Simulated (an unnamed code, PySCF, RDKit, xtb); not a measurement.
# HfBr3Cl: which of the isomers drawn lies lowest?, part 2 of 2

Which of a sample of isomers of HfBr3Cl is the most stable in the gas at 298.15 K, and what are its properties? The sample is small against all isomers, and the most stable one of this formula need not be in it. One structure proposed beforehand is put among the starts (marked given), to see whether the search confirms or beats it.

xtb, the unnamed code and PySCF; isolated molecules.

## (13) Density, orbitals and dipole (PBE0/def2-TZVPD)

File input.yaml:

```yaml
crystal:
  periodic: [false, false, false]
  atoms:
    - {symbol: Br, position_ang: [2.088391, -1.279807, -0.377513]}
    - {symbol: Br, position_ang: [-0.741424, -0.287345, 2.319271]}
    - {symbol: Br, position_ang: [0.373435, 2.368269, -0.503910]}
    - {symbol: Cl, position_ang: [-1.657166, -0.848466, -1.450870]}
    - {symbol: Hf, position_ang: [-0.013235, -0.026350, -0.028379]}
basis:
  gaussian:
    orbitals: def2-TZVPD
hamiltonian:
  xc: {name: PBE0}
output: {forces: true, orbitals: {seedname: orbitals}}
```

Started as:

```
$ dft run input.yaml --threads 2 --pin off --max-ram 6090MiB --events-out events.jsonl --progress --plain --runs-dir runs
```

Output, cut to the lines that bear on the results:

```text
Warning: RAYON_NUM_THREADS=2 ignored (pool sized by the plan → 2); use --threads N
Functional definition: PBE0
  name "PBE0"
[...]
2163 factors; their error is unknown
[...]
mean field -223948.98484540 eV, -8229.9733949943 hartree, gradient 4.0e-5 eV, S^2 0.000000; 0 other end points of the search recorded, 0 dependent functions left out
[...]
reference -223948.98489952 eV, -8229.9733969835 hartree; 67, 67 occupied and 193, 193 virtual orbitals, 2163 factors
Total energy: -223948.98489952 eV, -8229.9733969835 hartree
Atom 0 at     2.088391    -1.279807    -0.377513 Å, force    -0.007349    -0.002570    -0.005323 eV/Å
Atom 1 at    -0.741424    -0.287345     2.319271 Å, force    -0.006025    -0.003272    -0.006676 eV/Å
Atom 2 at     0.373435     2.368269    -0.503910 Å, force    -0.006500    -0.004407    -0.005482 eV/Å
Atom 3 at    -1.657166    -0.848466    -1.450870 Å, force     0.095110     0.047598     0.082326 eV/Å
Atom 4 at    -0.013235    -0.026350    -0.028379 Å, force    -0.075237    -0.037349    -0.064845 eV/Å
Dipole moment:     0.019784     0.009910     0.017135 e Å
```

It took 21 s on 2 threads of Arm Neoverse V2, shared host; peak memory 1.6 GiB.

## (14) Electronic excitations (TD-PBE0/def2-SVPD)

An in-house driver calls PySCF's response routines at TD-PBE0/def2-SVPD; it has no typed input.

Output:

```text
coarse grid: 37152 points
cycle   1  E = -8228.5507782524  dE = -1.529e+01  |g| = 1.087e+00  |ddm| = 7.944e+00
cycle   2  E = -8228.1103313133  dE =  4.404e-01  |g| = 1.476e+00  |ddm| = 2.876e+00
cycle   3  E = -8228.8733736133  dE = -7.630e-01  |g| = 1.367e-01  |ddm| = 1.827e+00
cycle   4  E = -8228.8774737786  dE = -4.100e-03  |g| = 5.711e-02  |ddm| = 2.522e-01
cycle   5  E = -8228.8783282552  dE = -8.545e-04  |g| = 2.195e-02  |ddm| = 1.074e-01
cycle   6  E = -8228.8784687117  dE = -1.405e-04  |g| = 4.316e-03  |ddm| = 3.233e-02
cycle   7  E = -8228.8784734546  dE = -4.743e-06  |g| = 6.177e-04  |ddm| = 4.093e-03
final grid: 66344 points
cycle   8  E = -8228.8783242837  dE =  1.088e-07  |g| = 1.129e-03  |ddm| = 2.397e-03
cycle   9  E = -8228.8783227909  dE =  1.493e-06  |g| = 2.462e-03  |ddm| = 3.988e-03
cycle  10  E = -8228.8783246775  dE = -1.887e-06  |g| = 1.145e-04  |ddm| = 2.785e-03
cycle  11  E = -8228.8783246818  dE = -4.304e-09  |g| = 1.491e-05  |ddm| = 1.778e-04
cycle  12  E = -8228.8783246819  dE = -5.639e-11  |g| = 4.686e-06  |ddm| = 1.823e-05
converged SCF energy = -8228.8783246819

Static polarisability (au): isotropic 118.824, principal 112.158 122.156 122.158

Singlet excitations
state   eV       nm        f      main configurations
  1   5.1422    241.1   0.00383   H->L+1 0.62, H-1->L+1 0.13, H-2->L 0.13
  2   5.1422    241.1   0.00383   H->L 0.62, H-1->L 0.13, H-2->L+1 0.13
  3   5.2482    236.2   0.00000   H-2->L+1 0.49, H-1->L 0.49
  4   5.3502    231.7   0.01474   H-2->L 0.47, H-1->L+1 0.47
  5   5.4222    228.7   0.03565   H-1->L+1 0.18, H-2->L 0.18, H->L+1 0.18
  6   5.4223    228.7   0.03565   H-1->L 0.18, H-2->L+1 0.18, H->L 0.18
  7   5.7420    215.9   0.00515   H-3->L 0.49, H->L+3 0.18, H-4->L+1 0.09
  8   5.7420    215.9   0.00514   H-3->L+1 0.49, H->L+2 0.18, H-5->L+1 0.09

Triplet excitations (Tamm-Dancoff, eV): 4.8754 4.8756 5.0498
```

The roots found:

| excited state | energy (eV) | strength |
| --- | --- | --- |
| 1 | 5.142 | 0.0038 |
| 2 | 5.142 | 0.0038 |
| 3 | 5.248 | 0.0000 |
| 4 | 5.350 | 0.0147 |
| 5 | 5.422 | 0.0357 |
| 6 | 5.422 | 0.0357 |
| 7 | 5.742 | 0.0052 |
| 8 | 5.742 | 0.0051 |

## (15) The cation at the same geometry (PBE0/def2-TZVPD)

input.yaml: that of step 13 with these lines changed.

```diff
@@ -13,2 +13,5 @@
   xc: {name: PBE0}
-output: {forces: true, orbitals: {seedname: orbitals}}
+total_charge: 1
+magnetization:
+  spin_polarized: true
+  initial_magnetization: 1
```

Started as:

```
$ dft run input.yaml --threads 2 --pin off --max-ram 6090MiB --events-out events.jsonl --progress --plain --runs-dir runs
```

Output, cut to the lines that bear on the results:

```text
Warning: RAYON_NUM_THREADS=2 ignored (pool sized by the plan → 2); use --threads N
Functional definition: PBE0
  name "PBE0"
[...]
1734 factors; integrals over basis functions are off by at most 8.0e-4 eV
[...]
mean field -223938.33900994 eV, -8229.5821677573 hartree, gradient 4.1e-6 eV, S^2 0.764343; 8 other end points of the search recorded, 0 dependent functions left out
reference -223938.33905615 eV, -8229.5821694557 hartree; 67, 66 occupied and 193, 194 virtual orbitals, 1734 factors
Total energy: -223938.33905615 eV, -8229.5821694557 hartree
```

Wall time 2.1 min (2 threads of Arm Neoverse V2, shared host); peak memory 1.7 GiB.

Difference from the parent: 10.65 eV.

## (16) The anion at the same geometry (PBE0/def2-TZVPD)

input.yaml: that of step 15 with these lines changed.

```diff
@@ -1 +1,4 @@
+basis:
+  gaussian:
+    orbitals: def2-TZVPD
 crystal:
@@ -8,8 +11,7 @@
     - {symbol: Hf, position_ang: [-0.013235, -0.026350, -0.028379]}
-basis:
-  gaussian:
-    orbitals: def2-TZVPD
+total_charge: -1
+scf:
+  lower_state_search: "off"
 hamiltonian:
   xc: {name: PBE0}
-total_charge: 1
 magnetization:
```

Started as:

```
$ dft run input.yaml --threads 2 --pin off --max-ram 6090MiB --events-out events.jsonl --progress --plain --runs-dir runs
```

Output, cut to the lines that bear on the results:

```text
Warning: RAYON_NUM_THREADS=2 ignored (pool sized by the plan → 2); use --threads N
Functional definition: PBE0
  name "PBE0"
[...]
1734 factors; integrals over basis functions are off by at most 8.0e-4 eV
[...]
mean field -223949.86984338 eV, -8230.0059180703 hartree, gradient 1.8e-6 eV, S^2 0.752907; 0 other end points of the search recorded, 0 dependent functions left out
reference -223949.86989862 eV, -8230.0059201004 hartree; 68, 67 occupied and 192, 193 virtual orbitals, 1734 factors
Total energy: -223949.86989862 eV, -8230.0059201004 hartree
Checks for a lower state left out: stability, starts, cluster_reference, orbital_swaps, neighbouring_geometries, increment
```

Run time: 34 s. Hardware: 2 threads of Arm Neoverse V2, shared host; peak memory 1.4 GiB.

Parent less the species with the added electron: 0.88 eV.

## (17) The triplet at the same geometry (PBE0/def2-TZVPD)

File input.yaml:

```yaml
basis:
  gaussian:
    orbitals: def2-TZVPD
crystal:
  periodic: [false, false, false]
  atoms:
    - symbol: Br
      position_ang: [2.088391, -1.279807, -0.377513]
    - symbol: Br
      position_ang: [-0.741424, -0.287345, 2.319271]
    - symbol: Br
      position_ang: [0.373435, 2.368269, -0.503910]
    - symbol: Cl
      position_ang: [-1.657166, -0.848466, -1.450870]
    - symbol: Hf
      position_ang: [-0.013235, -0.026350, -0.028379]
magnetization:
  spin_polarized: true
  initial_magnetization: 2
hamiltonian:
  xc: pbe0
```

Started as:

```
$ dft run input.yaml --threads 2 --pin off --max-ram 6090MiB --events-out events.jsonl --progress --plain --runs-dir runs
```

Output:

```text
Warning: RAYON_NUM_THREADS=2 ignored (pool sized by the plan → 2); use --threads N
Functional definition: PBE0
  name "PBE0"
  parameter a = 0.25
  parameter kappa = 0.804
  parameter beta = 0.06672455060314922
  exchange = (1 - a)*pbe_x(kappa = kappa, mu = beta*pi^2/3) + a*exact_x
  correlation = pbe_c(beta = beta)
1734 factors; integrals over basis functions are off by at most 8.0e-4 eV
mean field evaluation 1: about -223942.8405 eV, gradient 1.4e1 eV
mean field evaluation 2: about -223936.2542 eV, gradient 3.1e1 eV
mean field evaluation 4: about -223943.6661 eV, gradient 5.0e0 eV
mean field evaluation 8: about -223943.8609 eV, gradient 1.0e0 eV
mean field evaluation 16: about -223943.9810 eV, gradient 1.1e-1 eV
mean field evaluation 32: about -223943.9751 eV, gradient 8.9e-1 eV
mean field evaluation 64: about -223943.9839 eV, gradient 1.6e-5 eV
mean field evaluation 96: about -223943.6586 eV, gradient 2.8e0 eV
mean field evaluation 128: about -223943.9828 eV, gradient 6.0e-2 eV
mean field evaluation 160: about -223943.9165 eV, gradient 3.8e-1 eV
```

Run time: 7.2 min. Hardware: 2 threads of Arm Neoverse V2, shared host.

Time ran out before the run finished.

## (18) Outcome

This closing draws on all 2 parts.

```
                                           quantity                                                                                    value
                             lowest structure found                                                        [Cl][Hf]([Br])([Br])[Br], singlet
                                      next finalist                           [Cl][Hf]([Br])([Br])[Br] ‡, triplet, 89.1 kcal/mol higher in G
          share at equilibrium, among the finalists                                                                                  100.0 %
                                             funnel  8 starts, 3 minima at GFN2-xTB from these starts, 3 screening runs, 3 relaxed, 2 ranked
                    dipole moment (PBE0/def2-TZVPD)                                                                                   0.13 D
                      HOMO energy (PBE0/def2-TZVPD)                                                                                 -8.92 eV
                      LUMO energy (PBE0/def2-TZVPD)                                                                                 -2.39 eV
                    HOMO–LUMO gap (PBE0/def2-TZVPD)                                                                                  6.53 eV
              lowest excitation (TD-PBE0/def2-SVPD)                                                                      5.14 eV (f = 0.004)
lowest triplet excitation, same level, Tamm-Dancoff                                                                                  4.88 eV
                         vertical ionisation energy                                                                                 10.65 eV
                         vertical electron affinity                                                                                  0.88 eV
```

**Reading.** The search ends on `[Cl][Hf]([Br])([Br])[Br]`. Among the finalists first place is clear (89.1 kcal/mol); structures outside the list aren't covered. All structures in one piece share one bonding pattern, so no isomers were compared. Spin-orbit coupling, which matters for elements this heavy, is left out. The structure proposed beforehand is the winner, but it had no rival of another bonding pattern. Lowest found is not proven lowest: the search is finite, and each finalist counts with one conformer. Only 1 drawn pattern was tried, so whole families of isomers are missing, and the result ranks this sample alone.

‡ marks the bonded skeleton alone, with all bonds drawn single: no Lewis structure was assigned that passes a check against the bond lengths.
